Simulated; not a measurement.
# One shape, several levels: singlet GaHClO−

We compute a comparison of 4 runs (HF/3-21G, PBE/def2-SVPD, revPBE/def2-SVPD, RPA@PBE/def2-SVPD) of singlet GaHClO−. 

Program for the calculation: unnamed code.

70 further runs of the same task are left out: 1 that didn't finish, 69 set aside as unsound or not needed. Runs told in other sessions of the task aren't counted.

**1. Starting point**

The species is GaHClO− (4 atoms), meant as a singlet with charge -1. SMILES of the parent species: `[O][GaH][Cl]`. Geometry: relaxed at PBE0-D4/def2-TZVP. That shape belongs to the parent species and isn't relaxed for this state.

Bond lengths: O1–Ga2 1.796 Å, Ga2–Cl3 2.128 Å, Ga2–H4 1.543 Å. Angles: O1–Ga2–Cl3 112.7°, O1–Ga2–H4 122.7°, Cl3–Ga2–H4 124.6°.

**2. A single-point energy at HF/3-21G (run 1)**

File run.yaml:

```yaml
basis:
  gaussian: {orbitals: 3-21G-spherical.json}
crystal:
  periodic: [false, false, false]
  atoms:
    - {symbol: O, position_ang: [-1.739800, -0.117700, -0.212200]}
    - {symbol: Ga, position_ang: [0.030900, 0.144300, -0.061200]}
    - {symbol: Cl, position_ang: [1.050700, -1.557300, 0.708800]}
    - {symbol: H, position_ang: [0.713700, 1.470500, -0.455700]}
total_charge: -1
hamiltonian: {xc: hf}
accuracy: high
output: {orbitals: {seedname: orbitals}}
```

The basis set 3-21G is read from a file made from the Basis Set Exchange's data (not shown).

Run with:

```
$ dft run run.yaml --threads 1 --pin off --max-ram 3480MiB --events-out events.jsonl --progress --plain --runs-dir runs
```

The program printed:

```text
Warning: RAYON_NUM_THREADS=1 ignored (pool sized by the plan → 1); use --threads N
Functional definition: HF
  name "HF"
  exchange = exact_x
  correlation = 0
813 factors; integrals over basis functions are off by at most 3.9e-9 eV
mean field evaluation 1: about -66561.4028 eV, gradient 3.2e1 eV
mean field evaluation 2: about -66561.5482 eV, gradient 3.3e1 eV
mean field evaluation 4: about -66564.7959 eV, gradient 2.1e0 eV
mean field evaluation 8: about -66564.8362 eV, gradient 2.9e-1 eV
mean field evaluation 16: about -66564.8381 eV, gradient 1.9e-6 eV
mean field -66564.83809470 eV, -2446.2126807126 hartree, gradient 4.7e-8 eV, S^2 0.000000; 0 other end points of the search recorded, 0 dependent functions left out
reference -66564.83809470 eV, -2446.2126807126 hartree; 29, 29 occupied and 17, 17 virtual orbitals, 813 factors
Total energy: -66564.83809470 eV, -2446.2126807126 hartree
```

Wall time 0.48 s (1 thread of Arm Neoverse V2, shared host); peak memory 0.095 GiB.

**3. A single-point energy at PBE/def2-SVPD (run 2)**

File input.yaml:

```yaml
crystal:
  periodic: [false, false, false]
  atoms:
    - {symbol: O, position_ang: [-1.739800, -0.117700, -0.212200]}
    - {symbol: Ga, position_ang: [0.030900, 0.144300, -0.061200]}
    - {symbol: Cl, position_ang: [1.050700, -1.557300, 0.708800]}
    - {symbol: H, position_ang: [0.713700, 1.470500, -0.455700]}
basis:
  gaussian:
    orbitals: def2-SVPD
total_charge: -1
output: {orbitals: {seedname: orbitals}}
hamiltonian:
  xc: pbe
accuracy: high
```

Run with:

```
$ dft run input.yaml --threads 1 --pin off --max-ram 3480MiB --events-out events.jsonl --progress --plain --runs-dir runs
```

The program printed:

```text
Warning: RAYON_NUM_THREADS=1 ignored (pool sized by the plan → 1); use --threads N
Functional definition: PBE
  name "PBE"
  parameter kappa = 0.804
  parameter beta = 0.06672455060314922
  exchange = pbe_x(kappa = kappa, mu = beta*pi^2/3)
  correlation = pbe_c(beta = beta)
1790 factors; integrals over basis functions are off by at most 3.9e-9 eV
mean field evaluation 1: about -66934.5384 eV, gradient 5.2e1 eV
mean field evaluation 2: about -66767.0498 eV, gradient 1.9e2 eV
mean field evaluation 4: about -66938.8926 eV, gradient 1.3e1 eV
mean field evaluation 8: about -66939.4802 eV, gradient 6.2e-1 eV
mean field evaluation 16: about -66939.4816 eV, gradient 1.3e-4 eV
mean field -66939.48155069 eV, -2459.9805737775 hartree, gradient 2.0e-8 eV, S^2 0.000000; 0 other end points of the search recorded, 0 dependent functions left out
reference -66939.48155378 eV, -2459.9805738913 hartree; 29, 29 occupied and 67, 67 virtual orbitals, 1790 factors
Total energy: -66939.48155378 eV, -2459.9805738913 hartree
```

Run time: 6 s. Hardware: 1 thread of Arm Neoverse V2, shared host; peak memory 0.22 GiB.

Run 3 isn't shown in full; the table further down has it.

**4. A single-point energy at RPA@PBE/def2-SVPD (run 4)**

File in.yaml:

```yaml
crystal:
  periodic: [false, false, false]
  atoms:
    - {symbol: O, position_ang: [-1.739800, -0.117700, -0.212200]}
    - {symbol: Ga, position_ang: [0.030900, 0.144300, -0.061200]}
    - {symbol: Cl, position_ang: [1.050700, -1.557300, 0.708800]}
    - {symbol: H, position_ang: [0.713700, 1.470500, -0.455700]}
basis:
  gaussian: {orbitals: def2-SVPD}
total_charge: -1
hamiltonian: {xc: {name: PBE}}
correlation: {method: rpa, frozen_orbitals: {Cl: 5, Ga: 9, H: 0, O: 1}}
accuracy: high
```

Run with:

```
$ dft run in.yaml --threads 1 --pin off --max-ram 3480MiB --events-out events.jsonl --progress --plain --runs-dir runs
```

The program printed:

```text
Warning: RAYON_NUM_THREADS=1 ignored (pool sized by the plan → 1); use --threads N
[... 6 set-up lines as earlier in the session ...]
1790 factors; integrals over basis functions are off by at most 3.9e-9 eV
mean field evaluation 1: about -66934.5384 eV, gradient 5.2e1 eV
mean field evaluation 2: about -66934.5387 eV, gradient 5.2e1 eV
mean field evaluation 4: about -66932.4408 eV, gradient 5.6e1 eV
mean field evaluation 8: about -66939.4799 eV, gradient 8.8e-1 eV
mean field evaluation 16: about -66939.4816 eV, gradient 3.9e-4 eV
mean field -66939.48155069 eV, -2459.9805737775 hartree, gradient 2.5e-8 eV, S^2 0.000000; 0 other end points of the search recorded, 0 dependent functions left out
15 core orbitals not correlated: weight in the atoms' cores, before any rotation towards them, 1.000 or more for the frozen orbitals, at most 0.000 for the correlated occupied ones
reference -66878.78189958 eV, -2457.7499027429 hartree; 14, 14 occupied and 67, 67 virtual orbitals, 1790 factors
Total energy: -66902.73094284 eV, -2458.6300138498 hartree
```

Run time: 13 s. Hardware: 1 thread of Arm Neoverse V2, shared host; peak memory 0.31 GiB.

**5. All runs side by side**

```csv
run,level,frozen core orbitals,energy (Eh),HOMO energy (eV),LUMO energy (eV),HOMO–LUMO gap (eV),wall time
1,HF/3-21G,–,-2446.212681,-3.17,7.40,10.58,0.48 s
2,PBE/def2-SVPD,–,-2459.980574,0.42,3.26,2.84,6 s
3,revPBE/def2-SVPD,–,-2460.288776,0.50,3.30,2.80,6.6 s
4,RPA@PBE/def2-SVPD,15,-2458.630014,–,–,–,13 s
```

**6. Results**

| quantity | value |
| --- | --- |
| run 4: total energy | -2458.63001 Eh |
| run 4: RPA correlation energy (valence) | -880.1 mEh |

**Reading.** Over runs 1, 2, 3 the HOMO–LUMO gap runs from 2.80 eV (revPBE/def2-SVPD) to 10.58 eV (HF/3-21G). The two ends differ in method and basis. The empty levels of an anion lie above zero and hang on the basis. Totals of different functionals can't be ranked against each other. In runs 2, 3 the HOMO lies above zero, from self-interaction, a short basis or an electron that isn't bound. All runs together took 26 s, the longest 13 s.
